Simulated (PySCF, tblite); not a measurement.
# C5H8BNO2− (doublet): geometry, infrared bands and EPR parameters

Aim: predict the infrared bands and EPR parameters of C5H8BNO2− (doublet) (`CC/C(=C\[C]=[N-])B(O)O`).

The runs use tblite 0.8.0 and PySCF 2.14.0, with density-fitted response routines of our own; the level of theory stands in each step. All values are computed, except where a source is named. Atoms count from 0, in the outputs and in this text.

**1. The molecule as given**

17 atoms, charge -1, multiplicity 2; geometry from: force field or distance geometry start.

Bonds of the start (Å): C0–C1 1.52, C1–C2 1.52, C2–C3 1.36, C3–C4 1.46, C4–N5 1.29, C2–B6 1.57, B6–O7 1.47, B6–O8 1.47, C0–H9 1.12, C0–H10 1.10, C0–H11 1.11, C1–H12 1.12, C1–H13 1.11, C3–H14 1.08, O7–H15 0.98, O8–H16 0.99.

**2. Relaxing the molecule with GFN2-xTB**

Job settings and geometry (Å):

```
{"job": {"kind": "relax", "xc": "GFN2-xTB", "basis": "xTB"}, "charge": -1, "multiplicity": 2}
C     -1.595500    -0.639500    -1.007000
C     -1.164400    -0.377000     0.421600
C      0.238000     0.219200     0.473800
C      0.432000     1.556400     0.358900
C     -0.669400     2.508500     0.237700
N     -0.430600     3.773700     0.127200
B      1.474900    -0.745900     0.563000
O      2.841000    -0.209700     0.607800
O      1.280000    -2.199000     0.629400
H     -2.624000    -1.086300    -1.002700
H     -0.907900    -1.341300    -1.508800
H     -1.640000     0.312600    -1.575000
H     -1.184400    -1.340600     1.000600
H     -1.890900     0.282400     0.930700
H      1.438300     1.955800     0.380700
H      3.110300    -0.169800    -0.333900
H      1.285600    -2.487500    -0.314000
```

On the command line:

```
$ OMP_NUM_THREADS=1 python probes_run.py task.json out
```

One launch serves the whole session: the jobs run in the order shown.

What it wrote:

```text
step      E/eV     max force
  0    -739.39581    8.417
  1    -740.14192   10.869
  2    -740.70742    4.757
  3    -740.99058    3.141
  4    -741.20451    1.667
  5    -741.28177    0.949
  6    -741.34748    0.844
  7    -741.40043    0.557
  8    -741.42838    0.500
  9    -741.44779    0.571
 10    -741.46275    0.736
 11    -741.47306    0.537
 12    -741.48249    0.526
 13    -741.49510    0.678
 14    -741.50413    0.574
 15    -741.51530    0.391
 16    -741.52344    0.178
 17    -741.52919    0.184
 18    -741.53599    0.335
 19    -741.54692    0.295
 20    -741.56046    1.007
 21    -741.56946    0.716
 22    -741.59803    0.465
 23    -741.62741    0.479
 24    -741.66054    0.455
 25    -741.69362    0.524
 26    -741.72153    0.627
 27    -741.74577    0.693
 28    -741.76879    0.454
 29    -741.80486    0.485
 30    -741.86382    1.197
 31    -741.90927    0.992
 32    -741.96790    1.210
 33    -742.00997    0.673
 34    -742.04703    0.956
 35    -742.09201    0.866
 36    -742.13117    0.419
 37    -742.14525    0.421
 38    -742.15726    0.535
 39    -742.16932    0.659
 40    -742.18293    0.254
 41    -742.19117    0.144
 42    -742.19395    0.122
 43    -742.20024    0.211
 44    -742.20499    0.180
 45    -742.20896    0.124
 46    -742.21112    0.119
 47    -742.21309    0.184
 48    -742.21591    0.273
 49    -742.22018    0.276
 50    -742.22510    0.193
 51    -742.22885    0.127
 52    -742.23113    0.108
 53    -742.23292    0.119
 54    -742.23479    0.109
 55    -742.23637    0.091
 56    -742.23763    0.087
 57    -742.23878    0.086
 58    -742.23998    0.058
 59    -742.24094    0.067
 60    -742.24159    0.079
 61    -742.24220    0.077
 62    -742.24308    0.070
 63    -742.24418    0.069
 64    -742.24511    0.053
 65    -742.24565    0.039
 66    -742.24600    0.038
 67    -742.24634    0.032
 68    -742.24662    0.030
 69    -742.24679    0.031
 70    -742.24690    0.030
 71    -742.24705    0.031
 72    -742.24729    0.036
 73    -742.24760    0.052
 74    -742.24793    0.063
 75    -742.24825    0.061
 76    -742.24857    0.046
 77    -742.24890    0.035
 78    -742.24917    0.033
 79    -742.24933    0.025
 80    -742.24944    0.026
 81    -742.24956    0.026
 82    -742.24967    0.031
 83    -742.24975    0.028
 84    -742.24980    0.020
 85    -742.24986    0.019
 86    -742.24992    0.020
 87    -742.24997    0.022
 88    -742.25000    0.020
 89    -742.25003    0.016
 90    -742.25008    0.020
 91    -742.25017    0.029
 92    -742.25030    0.033
 93    -742.25042    0.028
 94    -742.25051    0.021
 95    -742.25058    0.021
 96    -742.25067    0.026
 97    -742.25079    0.030
 98    -742.25089    0.023
 99    -742.25096    0.018
100    -742.25100    0.026
101    -742.25105    0.032
102    -742.25113    0.039
103    -742.25121    0.033
104    -742.25128    0.025
105    -742.25133    0.021
106    -742.25139    0.027
107    -742.25143    0.028
108    -742.25147    0.021
109    -742.25152    0.017
110    -742.25159    0.020
111    -742.25171    0.036
112    -742.25186    0.044
113    -742.25202    0.037
114    -742.25218    0.035
115    -742.25239    0.043
116    -742.25277    0.078
117    -742.25337    0.101
118    -742.25406    0.084
119    -742.25458    0.037
120    -742.25483    0.033
121    -742.25490    0.046
122    -742.25505    0.043
123    -742.25515    0.022
124    -742.25524    0.015
125    -742.25526    0.024
126    -742.25530    0.015
127    -742.25533    0.014
128    -742.25535    0.018
129    -742.25538    0.020
130    -742.25542    0.027
131    -742.25546    0.015
132    -742.25549    0.014
133    -742.25553    0.017
134    -742.25558    0.022
135    -742.25564    0.023
136    -742.25573    0.023
137    -742.25582    0.025
138    -742.25592    0.031
139    -742.25600    0.027
140    -742.25606    0.019
141    -742.25612    0.016
142    -742.25617    0.022
143    -742.25621    0.027
144    -742.25625    0.019
145    -742.25629    0.014
146    -742.25633    0.014
147    -742.25636    0.012
148    -742.25637    0.010
149    -742.25638    0.007
```

Step by step: (not every step is listed)

```
step  energy from step 0 (eV)  largest force (eV/Å)
   0                   0.0000                8.4174
   1                  -0.7461               10.8694
   2                  -1.3116                4.7567
   3                  -1.5948                3.1407
   4                  -1.8087                1.6668
   5                  -1.8860                0.9487
   6                  -1.9517                0.8444
   7                  -2.0046                0.5572
   8                  -2.0326                0.4998
  21                  -2.1737                0.7162
  34                  -2.6512                0.9561
  47                  -2.8173                0.1845
  60                  -2.8458                0.0793
  73                  -2.8518                0.0517
  86                  -2.8541                0.0197
  99                  -2.8551                0.0185
 112                  -2.8560                0.0443
 125                  -2.8595                0.0236
 138                  -2.8601                0.0313
 144                  -2.8604                0.0194
 145                  -2.8605                0.0141
 146                  -2.8605                0.0137
 147                  -2.8605                0.0120
 148                  -2.8606                0.0100
 149                  -2.8606                0.0070
```

Close pairs (by a distance rule), those that changed most:

```
  bond  before (Å)  after (Å)  change (Å)
 C4–N5       1.292      1.173      -0.119
 C3–C4       1.461      1.364      -0.097
 C2–B6       1.571      1.501      -0.071
 C2–C3       1.356      1.417      +0.061
 B6–O8       1.468      1.408      -0.059
 B6–O7       1.468      1.423      -0.046
C1–H12       1.124      1.094      -0.031
O8–H16       0.987      0.956      -0.030
```

The end geometry stands in the next job.

**3. Vibrational analysis with GFN2-xTB**

Job settings and geometry (Å):

```
{"job": {"kind": "ir", "xc": "GFN2-xTB", "basis": "xTB"}, "charge": -1, "multiplicity": 2}
C     -1.760798    -0.356313    -1.002711
C     -1.105461    -0.356112     0.383173
C      0.339946     0.079900     0.324630
C      0.575594     1.470578     0.191093
C     -0.376936     2.445388     0.133664
N     -1.158982     3.317709     0.078387
B      1.445064    -0.933963     0.376857
O      2.831564    -0.624805     0.300962
O      1.200619    -2.312831     0.525268
H     -2.798128    -0.692902    -0.949587
H     -1.212376    -1.015771    -1.673933
H     -1.744016     0.651186    -1.412694
H     -1.155717    -1.365512     0.800924
H     -1.678884     0.318276     1.031556
H      1.602684     1.832495     0.134461
H      2.945282     0.318727     0.206298
H      2.043548    -2.764019     0.541742
```

What it wrote:

```text
mode    cm-1     km/mol
  1      54.9      1.98
  2      78.2      5.65
  3      93.9      1.19
  4     118.1      5.93
  5     180.1      4.41
  6     213.3      1.51
  7     237.4      1.62
  8     302.6      2.84
  9     373.0     16.26
 10     389.6      7.97
 11     416.5     22.75
 12     431.0      1.24
 13     452.6     15.48
 14     496.4    120.07
 15     539.5      9.66
 16     556.2    196.48
 17     605.1      0.52
 18     720.6     30.76
 19     825.1      4.15
 20     882.3    168.44
 21     962.2    177.71
 22     993.8    109.62
 23    1034.7     14.05
 24    1068.4      7.92
 25    1094.7    214.79
 26    1117.3    102.86
 27    1137.5     77.87
 28    1254.2     51.49
 29    1267.2      0.62
 30    1324.2     12.43
 31    1344.4    396.11
 32    1389.0      3.19
 33    1482.5     15.88
 34    1497.7    149.48
 35    1506.9      1.07
 36    1512.2      0.88
 37    2242.9    648.61
 38    2893.9     73.44
 39    2922.0    183.91
 40    2950.7     50.84
 41    2964.6    141.82
 42    3008.8     64.47
 43    3030.8     32.40
 44    3647.1      2.68
 45    3662.6      4.35
```

Hardware: 1 thread of Arm Neoverse V2, shared host.

Which atoms move in the most intense modes:

```
cm⁻¹  km/mol                                 atoms
 556   196.5                      B6 36 %, C2 25 %
 882   168.4            O8 15 %, B6 15 %, H16 14 %
 962   177.7  H15 40 %, H16 24 %, B6 16 %, O7 14 %
1095   214.8                     B6 40 %, H15 13 %
1344   396.1             B6 37 %, C2 28 %, C3 18 %
1498   149.5                      C2 38 %, C3 36 %
2243   648.6                      C4 63 %, N5 33 %
2922   183.9                              H14 93 %
```

**4. g tensor and hyperfine couplings: B3LYP/pcH-1**

The job, as its differences from that of step 3:

```diff
@@ -1,2 +1,2 @@
-{"job": {"kind": "ir", "xc": "GFN2-xTB", "basis": "xTB"}, "charge": -1, "multiplicity": 2}
+{"job": {"kind": "epr", "basis": "pcH-1"}, "charge": -1, "multiplicity": 2}
 C     -1.760798    -0.356313    -1.002711
```

With the program's defaults for keys left out, this is: UKS B3LYP, pcH-1 on B C H N O, non-relativistic, mean-field spin-orbit, GIAO.

What it wrote:

```text
UKS, coarse grid
  cycle   1  E = -425.30343620  |g| = 7.80e-01
  cycle   2  E = -425.01503183  |g| = 1.19e+00
  cycle   3  E = -425.52804554  |g| = 1.99e-01
  cycle   4  E = -425.54343055  |g| = 9.03e-02
  cycle   5  E = -425.54668182  |g| = 2.95e-02
  cycle   6  E = -425.54706269  |g| = 5.72e-03
  cycle   7  E = -425.54708021  |g| = 2.20e-03
  cycle   8  E = -425.54708426  |g| = 9.83e-04
UKS, final grid
  cycle   1  E = -425.54713483  |g| = 1.30e-03
  cycle   2  E = -425.54713384  |g| = 2.30e-03
  cycle   3  E = -425.54713569  |g| = 3.58e-04
  cycle   4  E = -425.54713576  |g| = 2.29e-04
  cycle   5  E = -425.54713584  |g| = 1.13e-04
  cycle   6  E = -425.54713585  |g| = 2.03e-05
  cycle   7  E = -425.54713585  |g| = 9.91e-06
E = -425.54713585 Eh   <S^2> = 0.7544 (exact 0.7500)
g shifts (ppm)      1          2          3
  rmc          -168       -168       -168
  gc             -4         39         33
  oz_so          19        324       1119
  total        -153        195        984
hyperfine (MHz)  atom isotope    a_iso     a_fc   dipolar eigenvalues
    0   13C      33.35      33.35     -1.72     -1.37      3.09
    1   13C     -11.92     -11.92     -0.78     -0.40      1.18
    2   13C       9.37       9.37    -29.69    -28.61     58.31
    3   13C      13.40      13.40    -26.04    -24.01     50.06
    4   13C     -26.48     -26.48     -5.45     -0.98      6.43
    5   14N       6.46       6.46    -11.40     -9.58     20.98
    6   11B      -7.56      -7.56    -11.17     -6.89     18.06
    7   17O      -2.93      -2.93     -9.23      4.45      4.78
    8   17O      -3.73      -3.73    -13.03      6.05      6.98
    9    1H       1.78       1.78     -1.50     -1.15      2.65
   10    1H      -0.54      -0.54     -2.74     -0.92      3.67
   11    1H      -1.37      -1.37     -2.63     -0.38      3.01
   12    1H       5.09       5.09     -2.75     -2.48      5.23
   13    1H      16.31      16.31     -3.02     -1.27      4.28
   14    1H     -20.96     -20.96    -10.92     -1.84     12.76
   15    1H      -1.84      -1.84     -3.17      0.38      2.79
   16    1H      -3.23      -3.23     -3.38     -2.48      5.86
```

Run time: 87 s. Hardware: 1 thread of Arm Neoverse V2, shared host; peak memory 0.98 GiB.

Principal g values 2.00217, 2.00251, 2.00330; g(iso) = 2.00266, against 2.00232 for a free electron.

Mean a(iso) over the nuclei that a row names, and the largest dipolar term of the row (other rows stand at the frozen geometry):

```
      nuclei  isotope  a(iso) (MHz)  a(iso) (G, at g = 2.0023)  largest dipolar term (MHz)
          C0      13C          33.4                       11.9                         3.1
          C4      13C         -26.5                       -9.4                         6.4
         H14       1H         -21.0                       -7.5                        12.8
          C3      13C          13.4                        4.8                        50.1
          C1      13C         -11.9                       -4.3                         1.2
    H12, H13       1H          10.7                        3.8                         5.2
          C2      13C           9.4                        3.3                        58.3
          B6      11B          -7.6                       -2.7                        18.1
          N5      14N           6.5                        2.3                        21.0
      O7, O8      17O          -3.3                       -1.2                       -13.0
    H15, H16       1H          -2.5                       -0.9                         5.9
H9, H10, H11       1H           0.0                        0.0                         3.7
```

Mulliken spin populations:

C0 0.01; C1 -0.03; C2 0.36; C3 0.29; C4 -0.04; N5 0.23; B6 0.14; O7 0.02; O8 0.02; H9 0.00; H10 0.00; H11 0.00; H12 0.00; H13 0.01; H14 -0.02; H15 0.00; H16 0.00

In first order the couplings over 0.8 MHz of 1H, 11B, 14N give 216 distinct lines over 29.6 G, if the averaged nuclei exchange fast; the same motion can average rows kept apart here too.

Orbitals, density, ELF and potential are computed afterwards from the orbital file.

ELF in a plane through or near 9 of the atoms.

Ten even steps from ' ' (0.00) to '@' (1.00):
```
                                                        
                                                        
          ..::----::..                                  
        --**####**++==--    ::****::                    
      ..++%%@@@@**####++::::%%@@@@++                    
      ..**%%@@##::%%====**++@@@@@@::  ----..            
        ==##%%######..==%%====%%++  --%%**==....        
        ..==++++**##++##**==--==..  --####**++--..      
                ........--%%%%++==::==##**%%%%**::      
                      ..--++::--@@....%%######++..      
              ..::::::==**%%++##%%==++::::......        
              ..--==##@@**++--::::==%%##==--::          
          ::**%%%%##**%%++--..  ..##++==@@@@@@##..      
          ++@@@@@@@@**--......  --%%%%##%%@@@@%%..      
          ++@@@@@@@@==          ::####**----==::        
          ::%%@@@@%%::            --==::                
              ..::..                                    
                                                        
                                                        
                                                        
```
The map spans 11.5 Å across and 10.1 Å up, centred on the molecule. Atoms in the plane (x, y in Å): C2 (0.3, 0.3), C3 (-0.1, 1.6), C4 (-1.4, 2.0), N5 (-2.5, 2.5), B6 (1.8, -0.2), O8 (2.2, -1.5), H9 (-2.3, -2.0), H14 (0.6, 2.4), H16 (3.1, -1.5).

On the surface of density 0.002 e/bohr³ the electrostatic potential runs from -5.44 V near N5 to -1.41 V near H16.

The spin density lies nearest to C2 26 %; C3 20 %; N5 19 %; B6 13 %.

**5. Results**

| quantity | value |
| --- | --- |
| strongest single infrared mode (GFN2-xTB) | 2243 cm⁻¹, 649 km/mol |
| zero-point energy (GFN2-xTB) | 79.0 kcal/mol |
| g(iso) (B3LYP) | 2.00266 |
| ⟨S²⟩ | 0.754 (exact 0.75) |
| largest a(iso) (averaged by class) | 13C on C0, 33.4 MHz |

The optimisation took 149 steps and gained 2.861 eV; among the close pairs (by a distance rule), C4–N5 changed most, from 1.292 to 1.173 Å. All 45 modes are real, so the xTB geometry is a minimum. The strongest single mode, at 2243 cm⁻¹, moves mainly C4 and N5. Unscaled tight-binding wavenumbers are off by several per cent, some by more. Its intensities can rank the bands wrongly. The largest spin populations lie on C2 (0.36 e), C3 (0.29 e). The isotropic g lies 0.3 ppt above the free-electron value. The records flag this anion as possibly unbound in the gas phase, so the basis may hold the extra electron. These values are for one conformer; the search (at its own cheap level) found 2 more, at 1.12, 5.24 kcal/mol, and measured spectra average over such forms.
